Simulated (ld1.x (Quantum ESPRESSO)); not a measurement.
# A TM potential for tungsten, from input to tests, part 2 of 2

Do these settings give a usable potential? It is generated, then checked for transferability, scattering, ghosts and hardness.

ld1.x (Quantum ESPRESSO) 7.5; PBE, scalar-relativistic. Earlier steps stand in the parts before.

**3. Testing the new file in other configurations**

W.test.in reads:

```
 &input
   title='W', zed=74., rel=1, dft='PBE', iswitch=2,
   config='[Xe] 4f14 5d4 6s2 6p0'
 /
 &test
   file_pseudo='W.UPF', nconf=8,
   configts(1)='5d4 6s2 6p0',
   configts(2)='5d4 6s1 6p0',
   configts(3)='5d4 6s0 6p0',
   configts(4)='5d3 6s0 6p0',
   configts(5)='5d4 6s1 6p1',
   configts(6)='5d5 6s0 6p0',
   configts(7)='5d4.5 6s1.5 6p0',
   configts(8)='5d4 6s1.5 6p0'
 /
```

Command:

```sh
$ ld1.x < W.test.in > W.test.out
```

W.test.out, the pseudopotential blocks, each with the warnings that came before it:

```text
     ---------------------- Testing the pseudopotential ----------------------

     W
     scalar relativistic calculation

     atomic number is 74.00   valence charge is  6.00
     dft =PBE   lsd =0 sic =0 latt =0  beta=0.20 tr2=1.0E-14
     mesh =1273 r(mesh) =  99.08072 xmin = -7.00 dx = 0.01250

     n l     nl             e AE (Ry)        e PS (Ry)    De AE-PS (Ry)
     3 2     5D   1( 4.00)       -0.32927       -0.32925       -0.00002
     1 0     6S   1( 2.00)       -0.41988       -0.41988        0.00000
     2 1     6P   1( 0.00)       -0.10005       -0.10005        0.00000

     eps = 8.7E-15  iter =  7

     Etot =  -32285.036163 Ry,  -16142.518081 Ha, -439260.294494 eV
     Etotps =   -14.601949 Ry,      -7.300975 Ha,    -198.669637 eV

     Ekin =      12.995148 Ry,       6.497574 Ha,     176.807995 eV
     Encl =     -39.164325 Ry,     -19.582163 Ha,    -532.857791 eV
     Ehrt =      13.436498 Ry,       6.718249 Ha,     182.812864 eV
     Ecxc =      -3.368572 Ry,      -1.684286 Ha,     -45.831751 eV
     Epseu=       1.499302 Ry,       0.749651 Ha,      20.399045 eV

     ---------------------- End of pseudopotential test ----------------------

     ---------------------- Testing the pseudopotential ----------------------

     W
     scalar relativistic calculation

     atomic number is 74.00   valence charge is  6.00
     dft =PBE   lsd =0 sic =0 latt =0  beta=0.20 tr2=1.0E-14
     mesh =1273 r(mesh) =  99.08072 xmin = -7.00 dx = 0.01250

     n l     nl             e AE (Ry)        e PS (Ry)    De AE-PS (Ry)
     3 2     5D   1( 4.00)       -0.86192       -0.86040       -0.00153
     1 0     6S   1( 1.00)       -0.89530       -0.89352       -0.00178
     2 1     6P   1( 0.00)       -0.50053       -0.50008       -0.00045

     eps = 7.5E-15  iter = 32

     Etot =  -32284.383265 Ry,  -16142.191633 Ha, -439251.411371 eV
     Etotps =   -13.949408 Ry,      -6.974704 Ha,    -189.791359 eV
     dEtot_ae =       0.652898 Ry
     dEtot_ps =       0.652541 Ry,   Delta E=       0.000356 Ry

     Ekin =      13.526892 Ry,       6.763446 Ha,     184.042737 eV
     Encl =     -36.161786 Ry,     -18.080893 Ha,    -492.006165 eV
     Ehrt =      10.485971 Ry,       5.242985 Ha,     142.668901 eV
     Ecxc =      -2.983023 Ry,      -1.491512 Ha,     -40.586096 eV
     Epseu=       1.182539 Ry,       0.591270 Ha,      16.089263 eV

     ---------------------- End of pseudopotential test ----------------------

     Warning: n=2, l=1 expected 0 nodes, found 1
     ---------------------- Testing the pseudopotential ----------------------

     W
     scalar relativistic calculation

     atomic number is 74.00   valence charge is  6.00
     dft =PBE   lsd =0 sic =0 latt =0  beta=0.20 tr2=1.0E-14
     mesh =1273 r(mesh) =  99.08072 xmin = -7.00 dx = 0.01250

     n l     nl             e AE (Ry)        e PS (Ry)    De AE-PS (Ry)
     3 2     5D   1( 4.00)       -1.46122       -1.45450       -0.00673  !
     1 0     6S   1( 0.00)       -1.41739       -1.40616       -0.01123  !
     2 1     6P   1( 0.00)       -0.95514       -1.11082        0.15568  !

     eps = 6.4E-15  iter =  9

     Etot =  -32283.230847 Ry,  -16141.615423 Ha, -439235.731921 eV
     Etotps =   -12.802068 Ry,      -6.401034 Ha,    -174.181003 eV
     dEtot_ae =       1.805316 Ry
     dEtot_ps =       1.799881 Ry,   Delta E=       0.005434 Ry

     Ekin =      14.055873 Ry,       7.027937 Ha,     191.239895 eV
     Encl =     -32.687072 Ry,     -16.343536 Ha,    -444.730269 eV
     Ehrt =       7.730865 Ry,       3.865433 Ha,     105.183783 eV
     Ecxc =      -2.580650 Ry,      -1.290325 Ha,     -35.111538 eV
     Epseu=       0.678916 Ry,       0.339458 Ha,       9.237125 eV

     ---------------------- End of pseudopotential test ----------------------

     Warning: n=1, l=0 expected 0 nodes, found 1
     ---------------------- Testing the pseudopotential ----------------------

     W
     scalar relativistic calculation

     atomic number is 74.00   valence charge is  6.00
     dft =PBE   lsd =0 sic =0 latt =0  beta=0.20 tr2=1.0E-14
     mesh =1273 r(mesh) =  99.08072 xmin = -7.00 dx = 0.01250

     n l     nl             e AE (Ry)        e PS (Ry)    De AE-PS (Ry)
     3 2     5D   1( 3.00)       -2.28639       -2.28057       -0.00582  !
     1 0     6S   1( 0.00)       -2.08186       -2.06318       -0.01868  !
     2 1     6P   1( 0.00)       -1.53018       -1.53018        0.00000

     eps = 8.4E-15  iter =  7

     Etot =  -32281.365306 Ry,  -16140.682653 Ha, -439210.349951 eV
     Etotps =   -10.942519 Ry,      -5.471259 Ha,    -148.880554 eV
     dEtot_ae =       3.670856 Ry
     dEtot_ps =       3.659430 Ry,   Delta E=       0.011426 Ry

     Ekin =      11.729671 Ry,       5.864836 Ha,     159.590305 eV
     Encl =     -26.013103 Ry,     -13.006552 Ha,    -353.926298 eV
     Ehrt =       4.647850 Ry,       2.323925 Ha,      63.237218 eV
     Ecxc =      -1.906671 Ry,      -0.953336 Ha,     -25.941584 eV
     Epseu=       0.599735 Ry,       0.299867 Ha,       8.159806 eV

     ---------------------- End of pseudopotential test ----------------------

     ---------------------- Testing the pseudopotential ----------------------

     W
     scalar relativistic calculation

     atomic number is 74.00   valence charge is  6.00
     dft =PBE   lsd =0 sic =0 latt =0  beta=0.20 tr2=1.0E-14
     mesh =1273 r(mesh) =  99.08072 xmin = -7.00 dx = 0.01250

     n l     nl             e AE (Ry)        e PS (Ry)    De AE-PS (Ry)
     3 2     5D   1( 4.00)       -0.43350       -0.43359        0.00009
     1 0     6S   1( 1.00)       -0.49664       -0.49568       -0.00096
     2 1     6P   1( 1.00)       -0.15553       -0.15546       -0.00006

     eps = 7.0E-15  iter = 18

     Etot =  -32284.705784 Ry,  -16142.352892 Ha, -439255.799470 eV
     Etotps =   -14.271890 Ry,      -7.135945 Ha,    -194.178953 eV
     dEtot_ae =       0.330378 Ry
     dEtot_ps =       0.330059 Ry,   Delta E=       0.000319 Ry

     Ekin =      13.428926 Ry,       6.714463 Ha,     182.709840 eV
     Encl =     -38.571558 Ry,     -19.285779 Ha,    -524.792788 eV
     Ehrt =      12.836611 Ry,       6.418305 Ha,     174.650985 eV
     Ecxc =      -3.238256 Ry,      -1.619128 Ha,     -44.058712 eV
     Epseu=       1.272388 Ry,       0.636194 Ha,      17.311722 eV

     ---------------------- End of pseudopotential test ----------------------

     ---------------------- Testing the pseudopotential ----------------------

     W
     scalar relativistic calculation

     atomic number is 74.00   valence charge is  6.00
     dft =PBE   lsd =0 sic =0 latt =0  beta=0.20 tr2=1.0E-14
     mesh =1273 r(mesh) =  99.08072 xmin = -7.00 dx = 0.01250

     n l     nl             e AE (Ry)        e PS (Ry)    De AE-PS (Ry)
     3 2     5D   1( 5.00)       -0.74575       -0.74042       -0.00534  !
     1 0     6S   1( 0.00)       -0.83049       -0.82716       -0.00334
     2 1     6P   1( 0.00)       -0.46085       -0.46062       -0.00023

     eps = 6.5E-15  iter = 11

     Etot =  -32284.323829 Ry,  -16142.161914 Ha, -439250.602699 eV
     Etotps =   -13.888785 Ry,      -6.944392 Ha,    -188.966543 eV
     dEtot_ae =       0.712334 Ry
     dEtot_ps =       0.713164 Ry,   Delta E=      -0.000831 Ry

     Ekin =      15.524021 Ry,       7.762010 Ha,     211.215065 eV
     Encl =     -38.069330 Ry,     -19.034665 Ha,    -517.959624 eV
     Ehrt =      11.108628 Ry,       5.554314 Ha,     151.140589 eV
     Ecxc =      -3.164210 Ry,      -1.582105 Ha,     -43.051274 eV
     Epseu=       0.712106 Ry,       0.356053 Ha,       9.688701 eV

     ---------------------- End of pseudopotential test ----------------------

     ---------------------- Testing the pseudopotential ----------------------

     W
     scalar relativistic calculation

     atomic number is 74.00   valence charge is  6.00
     dft =PBE   lsd =0 sic =0 latt =0  beta=0.20 tr2=1.0E-14
     mesh =1273 r(mesh) =  99.08072 xmin = -7.00 dx = 0.01250

     n l     nl             e AE (Ry)        e PS (Ry)    De AE-PS (Ry)
     3 2     5D   1( 4.50)       -0.28400       -0.28320       -0.00080
     1 0     6S   1( 1.50)       -0.39787       -0.39813        0.00027
     2 1     6P   1( 0.00)       -0.09129       -0.09182        0.00053

     eps = 3.6E-15  iter = 24

     Etot =  -32284.985079 Ry,  -16142.492540 Ha, -439259.599470 eV
     Etotps =   -14.550442 Ry,      -7.275221 Ha,    -197.968850 eV
     dEtot_ae =       0.051083 Ry
     dEtot_ps =       0.051507 Ry,   Delta E=      -0.000424 Ry

     Ekin =      13.911138 Ry,       6.955569 Ha,     189.270678 eV
     Encl =     -39.991471 Ry,     -19.995736 Ha,    -544.111684 eV
     Ehrt =      13.687568 Ry,       6.843784 Ha,     186.228855 eV
     Ecxc =      -3.431605 Ry,      -1.715803 Ha,     -46.689367 eV
     Epseu=       1.273928 Ry,       0.636964 Ha,      17.332668 eV

     ---------------------- End of pseudopotential test ----------------------

     ---------------------- Testing the pseudopotential ----------------------

     W
     scalar relativistic calculation

     atomic number is 74.00   valence charge is  6.00
     dft =PBE   lsd =0 sic =0 latt =0  beta=0.20 tr2=1.0E-14
     mesh =1273 r(mesh) =  99.08072 xmin = -7.00 dx = 0.01250

     n l     nl             e AE (Ry)        e PS (Ry)    De AE-PS (Ry)
     3 2     5D   1( 4.00)       -0.58620       -0.58564       -0.00056
     1 0     6S   1( 1.50)       -0.65091       -0.65047       -0.00044
     2 1     6P   1( 0.00)       -0.29183       -0.29185        0.00002

     eps = 6.4E-15  iter = 32

     Etot =  -32284.769172 Ry,  -16142.384586 Ha, -439256.661901 eV
     Etotps =   -14.334952 Ry,      -7.167476 Ha,    -195.036952 eV
     dEtot_ae =       0.266991 Ry
     dEtot_ps =       0.266997 Ry,   Delta E=      -0.000007 Ry

     Ekin =      13.262925 Ry,       6.631463 Ha,     180.451290 eV
     Encl =     -37.728177 Ry,     -18.864089 Ha,    -513.317998 eV
     Ehrt =      11.949804 Ry,       5.974902 Ha,     162.585368 eV
     Ecxc =      -3.180620 Ry,      -1.590310 Ha,     -43.274546 eV
     Epseu=       1.361117 Ry,       0.680558 Ha,      18.518934 eV

     ---------------------- End of pseudopotential test ----------------------
```

Energies count from the reference configuration 5d4 6s2 6p0; the error is all-electron less pseudo. A star marks tests that logged a warning. The frozen-core shift comes from a second all-electron run, not shown, with the core orbitals held at their reference shape; it is that run's ΔE less the relaxed one.

```tsv
valence configuration	charge	ΔE all-electron (eV)	error AE − PS (meV)	frozen-core shift (meV)
5d4 6s1 6p0	+1	8.883	+4.8	+4.5
5d4 6s0 6p0 *	+2	24.563	+74	+19
5d3 6s0 6p0 *	+3	49.945	+155	+183
5d4 6s1 6p1	0	4.495	+4.3	+1.9
5d5 6s0 6p0	+1	9.692	-11	+42
5d4.5 6s1.5 6p0	0	0.695	-5.8	+8.5
5d4 6s1.5 6p0	+0.5	3.633	-0.1	+1.5
```

**4. Does it scatter like the atom?**

Taken from the files of the generation run. The phase is arctan(r·u′/u) with u = r·R, unwrapped, with energies in Ry. A pole is an energy at which the radial function vanishes at the test radius. The pseudo phase is shifted by a multiple of π to meet the all-electron one at the reference energy. Levels narrower than the energy grid can be missing from the poles. The last column is the largest difference on the grid between −1 and +1 Ry.

| channel | radius (bohr) | reference (Ry) | poles AE | poles PS | window around the reference with phases within 0.05 rad (Ry) | largest difference near zero (rad) |
| --- | --- | --- | --- | --- | --- | --- |
| s | 4.44 | -0.42 | -0.20, 2.38 | -0.20, 2.08, 4.33 | below 0.7 | 0.250 |
| p | 4.44 | -0.10 | 0.44, 3.24 | -1.91, 0.44, 2.81 | -1.9 to 1.2 | 0.012 |
| d | 4.44 | -0.33 | -0.28, 1.61, 4.76 | -0.28, 1.61, 4.73 | below 2.9 | 0.002 |

Phases (rad) along the scan:

```
E (Ry)    s AE    s PS    d AE    d PS
 -2.00   1.394   1.394   1.412   1.412
 -1.52   1.357   1.357   1.388   1.388
 -1.04   1.271   1.271   1.347   1.347
 -0.56   0.357   0.356   1.223   1.223
 -0.08  -1.646  -1.647  -1.830  -1.830
  0.40  -1.870  -1.881  -2.351  -2.352
  0.88  -2.804  -3.054  -4.321  -4.322
  1.36  -4.410  -4.477  -4.646  -4.646
  1.84  -4.622  -4.663  -4.761  -4.761
  2.32  -4.705  -4.759  -4.874  -4.877
  2.80  -4.764  -4.907  -5.243  -5.262
  3.28  -4.835  -7.135  -7.402  -7.422
  3.76  -4.991  -7.754  -7.717  -7.721
  4.24  -6.352  -7.843  -7.802  -7.805
  4.72  -7.602  -7.901  -7.850  -7.853
```

**5. Cutoff and ghost test in a Bessel basis**

This step uses the generator's waves and projectors in a separate script. Basis: spherical Bessel functions vanishing at 20 bohr, q² up to the cutoff; potential fixed at the reference.

All-electron valence levels (Ry): 6s -0.4199, 6p -0.1001, 5d -0.3293. The lowest levels of each channel (Ry) by cutoff; the last column sums, over occupied levels, occupation times the distance from the level at 400 Ry. A positive value at high cutoff is not a bound level.

```
cutoff (Ry)     s #1     s #2     p #1     p #2     d #1    f #1  Σ f·Δε (mRy)
          8  -3.3882  -0.4154  -0.1001   0.0495  -0.0751  0.1094        1025.4
         12  -5.2657  -0.4184  -0.5216  -0.1000  -0.1976  0.1094         529.5
         18  -6.3571  -0.4198  -1.3588  -0.1000  -0.2972  0.1094         128.6
         30  -6.7246  -0.4199  -1.8322  -0.1000  -0.3282  0.1094           4.3
         40  -6.7727  -0.4199  -1.8875  -0.1000  -0.3290  0.1094           1.0
         50  -6.7796  -0.4199  -1.8988  -0.1000  -0.3292  0.1094           0.4
        400  -6.7806  -0.4199  -1.9008  -0.1000  -0.3293  0.1094           0.0
```

The sum stays within 10 mRy from 30 Ry and within 1 mRy from 40 Ry. The sum leaves out empty levels, which can need more. Ghost test: ghost states, bound below the all-electron valence or empty levels of the same l: s at -92.3 eV, p at -25.9 eV.

**6. Summary of results**

This closing draws on all 2 parts.

```
                                                quantity                                                      value
               cutoffs for 10 and 1 mRy, occupied levels                                            30 Ry and 40 Ry
                                            bound ghosts                             s at -92.25 eV, p at -25.86 eV
                            largest test error (AE − PS)  +155 meV, for 5d3 6s0 6p0 (one of 2 tests with a warning)
largest phase difference near zero energy, channels read                                                  0.250 rad
```

**Reading.** A bound ghost (s, p) makes it unfit for use: electrons can fall into a state that the atom doesn't have. By total energies transferability is poor: the largest error is 155 meV on 49.9 eV, for 5d3 6s0 6p0. That test lies far up in energy; among those under 40 eV, nearer to bonding, the largest error is 74 meV. It counts as soft on the atom at that tolerance, with 30 Ry needed at the looser tolerance. The slowest occupied level is 5d: taken alone it needs 35 Ry to come within 1 mRy, against 15 Ry for 6s. Near zero energy the largest phase difference among the channels read is 0.25 rad, in the s channel. The pseudo curves have a pole with no partner nearby in the atom's: p at -1.91 Ry. All of this concerns the isolated atom, not yet a solid.

Cost: the run behind this needed 6 s of wall time on one thread of Intel Xeon Platinum 8488C. The machine was shared with other jobs.
